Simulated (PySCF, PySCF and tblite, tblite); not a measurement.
# C₇H₅NO₂: a path driven as a shift of bonds, and NMR exchange, part 2 of 2

PySCF and tblite. Atoms count from 0. The steps go on from the part before.

## Step 11: Shieldings, end: PBE0/pcSseg-1

The job: settings as JSON, then the geometry in Å.

```
{"job": {"kind": "nmr", "xc": "PBE0", "basis": "pcSseg-1", "pop": false}, "charge": 0, "multiplicity": 1}
N     -0.373741     3.348781    -0.029615
C     -0.587656     2.206917     0.015387
C     -0.807386     0.807625     0.059205
C     -1.988437     0.136664     0.033945
C     -1.728700    -1.307925     0.070159
C     -0.397252    -1.525711     0.114448
C      0.317402    -0.202978     0.198554
O      1.340430    -0.029528    -0.783962
C      2.597247     0.162729    -0.339115
O      2.942992     0.169520     0.807946
H      0.777328    -0.098354     1.200622
H     -2.976280     0.596131    -0.003104
H     -2.508689    -2.069535     0.063421
H      0.122051    -2.483126     0.143141
H      3.263042     0.309768    -1.213045
```

The program printed:

```text
coarse grid: 13936 points
cycle   1  E = -474.0543389647  dE =  1.856e+00  |g| = 9.217e-01  |ddm| = 3.889e+00
cycle   2  E = -473.5478123240  dE =  5.065e-01  |g| = 1.843e+00  |ddm| = 1.969e+00
cycle   3  E = -474.2053037522  dE = -6.575e-01  |g| = 3.099e-01  |ddm| = 1.469e+00
cycle   4  E = -474.2226492287  dE = -1.735e-02  |g| = 1.017e-01  |ddm| = 2.721e-01
cycle   5  E = -474.2243661961  dE = -1.717e-03  |g| = 3.152e-02  |ddm| = 8.880e-02
cycle   6  E = -474.2245318119  dE = -1.656e-04  |g| = 1.467e-02  |ddm| = 3.015e-02
cycle   7  E = -474.2245726663  dE = -4.085e-05  |g| = 4.318e-03  |ddm| = 1.341e-02
cycle   8  E = -474.2245763788  dE = -3.712e-06  |g| = 9.701e-04  |ddm| = 3.745e-03
final grid: 138728 points
cycle   9  E = -474.3048030255  dE = -2.195e-05  |g| = 1.296e-02  |ddm| = 4.096e-02
cycle  10  E = -474.3047591394  dE =  4.389e-05  |g| = 2.018e-02  |ddm| = 2.086e-02
cycle  11  E = -474.3048338590  dE = -7.472e-05  |g| = 2.165e-03  |ddm| = 1.312e-02
cycle  12  E = -474.3048347539  dE = -8.949e-07  |g| = 5.717e-04  |ddm| = 1.781e-03
cycle  13  E = -474.3048348112  dE = -5.729e-08  |g| = 1.893e-04  |ddm| = 5.025e-04
cycle  14  E = -474.3048348171  dE = -5.916e-09  |g| = 1.014e-04  |ddm| = 2.323e-04
cycle  15  E = -474.3048348192  dE = -2.134e-09  |g| = 2.773e-05  |ddm| = 9.260e-05
cycle  16  E = -474.3048348194  dE = -1.410e-10  |g| = 9.583e-06  |ddm| = 2.520e-05
converged SCF energy = -474.3048348194

GIAO shielding tensors (ppm)
atom      isotropic    diamagn.    paramagn.     s11        s22        s33       span
  0 N      -73.255     340.593    -413.847   -238.111   -188.430    206.777    444.888
  1 C       65.042     256.737    -191.695    -51.220    -46.128    292.474    343.693
  2 C       57.392     259.347    -201.955    -43.048     68.224    146.999    190.047
  3 C       28.870     247.928    -219.058    -86.748     31.814    141.543    228.292
  4 C       43.449     253.635    -210.186    -61.926     46.630    145.644    207.570
  5 C       34.218     252.940    -218.722    -74.049     29.209    147.495    221.544
  6 C      105.505     246.001    -140.495     68.913    118.205    129.399     60.486
  7 O      122.691     397.625    -274.934    -33.557    194.470    207.160    240.717
  8 C       19.751     244.737    -224.986    -87.999     73.003     74.251    162.250
  9 O     -115.723     401.796    -517.519   -404.469   -247.332    304.632    709.101
 10 H       24.668      31.313      -6.645     21.886     24.309     27.810      5.924
 11 H       24.122      29.839      -5.716     21.179     23.354     27.833      6.654
 12 H       24.591      29.447      -4.856     23.144     23.623     27.006      3.862
 13 H       24.606      30.581      -5.975     21.921     25.423     26.475      4.554
 14 H       23.095      25.346      -2.251     19.200     23.064     27.022      7.822
```

Run time: 50 s. Hardware: 1 thread of Arm Neoverse N1, shared host; peak memory 0.93 GiB.

In short: HOMO -7.40 eV, LUMO -2.50 eV; dipole 4.96 D.

## Step 12: Barriers, rates and exchange

The job: settings as JSON, then the geometry in Å.

```
{"job": {"smiles": "N#CC1C=CC=C1OC=O", "charge": 0, "mult": 1, "motion": "shift", "what": "ring whizzing, 1,2-shift on cyclopentadiene", "atoms": [10, 2, 6], "drives": [{"terms": [["d", [10, 2], 1], ["d", [10, 6], -1]], "neg": true, "n": 14}], "study": "path", "level": {"kind": "nmr", "xc": "PBE0", "basis": "pcSseg-1"}, "fields": [60, 80, 800], "first": 1, "seed": 676, "refine": {"xc": "B3LYP", "basis": "def2-SVP"}, "kind": "path"}, "charge": 0, "multiplicity": 1}
N     -0.394896     2.745892    -0.905158
C     -0.375476     1.798877    -0.267908
C     -0.359329     0.577829     0.503651
C     -1.739306     0.004075     0.653538
C     -1.783833    -1.205139     0.078569
C     -0.493865    -1.536864    -0.481466
C      0.356448    -0.521513    -0.245590
O      1.658928    -0.472849    -0.669956
C      2.551155     0.329816    -0.096138
O      2.380166     1.055911     0.836861
H      0.116580     0.797867     1.466289
H     -2.531772     0.536827     1.143343
H     -2.635424    -1.858069     0.028867
H     -0.261455    -2.449194    -0.996807
H      3.507666     0.204524    -0.627417
```

The program printed:

```text
stationary points (kcal/mol above the start)
  n  kind          group   xTB      DFT    lowest mode
  0  minimum      C1       0.00     0.00      44.6
  1  saddle       C1      27.54    26.09   -1124.1
  2  minimum      C1       3.25    -2.92      28.5

GFN2-xTB energies: T/K, barrier G, reaction G (kcal/mol), k forward, k back (1/s)
 150.00    24.82     3.16   2.16e-24   8.73e-20
 200.00    24.86     3.12   2.83e-15   7.28e-12
 250.00    24.91     3.08   8.71e-10   4.29e-07
 298.15    24.96     3.04   3.13e-06   0.000531
 350.00    25.02     3.00    0.00173       0.13
 400.00    25.08     2.97      0.165       6.87
 500.00    25.22     2.90       99.1   1.83e+03

B3LYP-D3(BJ)/def2-SVP energies: T/K, barrier G, reaction G (kcal/mol), k forward, k back (1/s)
 150.00    24.33    -3.13   1.11e-23   3.09e-28
 200.00    24.37    -3.17   9.66e-15   3.34e-18
 250.00    24.42    -3.21   2.33e-09   3.64e-12
 298.15    24.47    -3.25   7.14e-06   2.98e-08
 350.00    24.53    -3.29     0.0035    3.1e-05
 400.00    24.60    -3.32      0.304    0.00465
 500.00    24.73    -3.39        162       5.33

PBE0/pcSseg-1 + D3(BJ) energies: T/K, barrier G, reaction G (kcal/mol), k forward, k back (1/s)
 150.00    23.36    -3.01   2.86e-22   1.16e-26
 200.00    23.41    -3.06   1.11e-13   5.05e-17
 250.00    23.45    -3.10   1.63e-08    3.2e-11
 298.15    23.51    -3.14   3.66e-05   1.84e-07
 350.00    23.57    -3.18     0.0141   0.000146
 400.00    23.63    -3.21       1.03     0.0181
 500.00    23.76    -3.28        429       15.8
```

Barriers by level (kcal/mol; entropies in cal/(mol K)). Zero-point and thermal terms come from xTB in every row. ΔG‡ leaves symmetry out; the rate counts one path; effective ΔG‡, where given, is the barrier that would give that rate by Eyring's equation alone:

| level | ΔE‡ | with zero-point | ΔH‡ | ΔS‡ | ΔG‡ (298 K) | ΔE of reaction | k at 298 K (1/s) | effective ΔG‡ |
| --- | --- | --- | --- | --- | --- | --- | --- | --- |
| GFN2-xTB | 27.54 | 24.74 | 24.50 | -1.5 | 24.96 | 3.25 | 3.1e-06 | 24.96 |
| B3LYP-D3(BJ)/def2-SVP | 27.06 | 24.25 | 24.01 | -1.5 | 24.47 | -3.03 | 7.1e-06 | 24.47 |
| PBE0/pcSseg-1 + D3(BJ) | 26.09 | 23.28 | 23.05 | -1.5 | 23.51 | -2.92 | 3.7e-05 | 23.51 |

Sites that the driver pairs across this motion, and where their lines would merge (no couplings; faster rotations or exchange between molecules can average them sooner):

| nucleus | sites: shielding (ppm) | proton frequency (MHz) | spread (Hz) | coalescence (K) | lines at 298 K |
| --- | --- | --- | --- | --- | --- |
| ¹³C | C2: 141.6; C2 (end): 57.4 | 800 | 16944 | not given | – |
| ¹³C | C6: 22.9; C6 (end): 105.5 | 800 | 16619 | not given | – |
| ¹³C | C5: 61.3; C5 (end): 34.2 | 800 | 5446 | not given | – |
| ¹⁷O | O7: 78.4; O7 (end): 122.7 | 800 | 4802 | not given | – |
| ¹³C | C3: 51.1; C3 (end): 28.9 | 800 | 4474 | not given | – |
| ¹⁵N | N0: -48.5; N0 (end): -73.3 | 800 | 2011 | not given | – |
| ¹H | H10: 26.23; H10 (end): 24.67 | 800 | 1247 | not given | – |
| ¹H | H11: 25.04; H11 (end): 24.12 | 800 | 731 | not given | – |

A dash: the driver gave no coalescence for this row (it judged the minor form too scarce).

Rows that set an atom against itself at the end compare its shielding in the two forms.

Lines of quadrupolar nuclei are broad, so their coalescence could hardly be seen.

## Step 13: What came out

What follows sums up all 2 parts.

```
                        quantity                               value
barrier (PBE0/pcSseg-1 + D3(BJ))  ΔE‡ 26.1, ΔG‡(298 K) 23.5 kcal/mol
              barrier (GFN2-xTB)                   ΔE‡ 27.5 kcal/mol
                   rate at 298 K                         3.7e-05 s⁻¹
                 end of the path        -2.9 kcal/mol from the start
```

What this shows: The barrier is 26.1 kcal/mol at the DFT level (xTB: 27.5); with thermal terms and the count of paths the DFT value gives a rate of 3.7e-05 s⁻¹ at 298 K. An error of 1.4 kcal/mol changes that rate tenfold. The moving atom is hydrogen and the barrier is narrow, so tunnelling, which is left out, should speed the exchange.
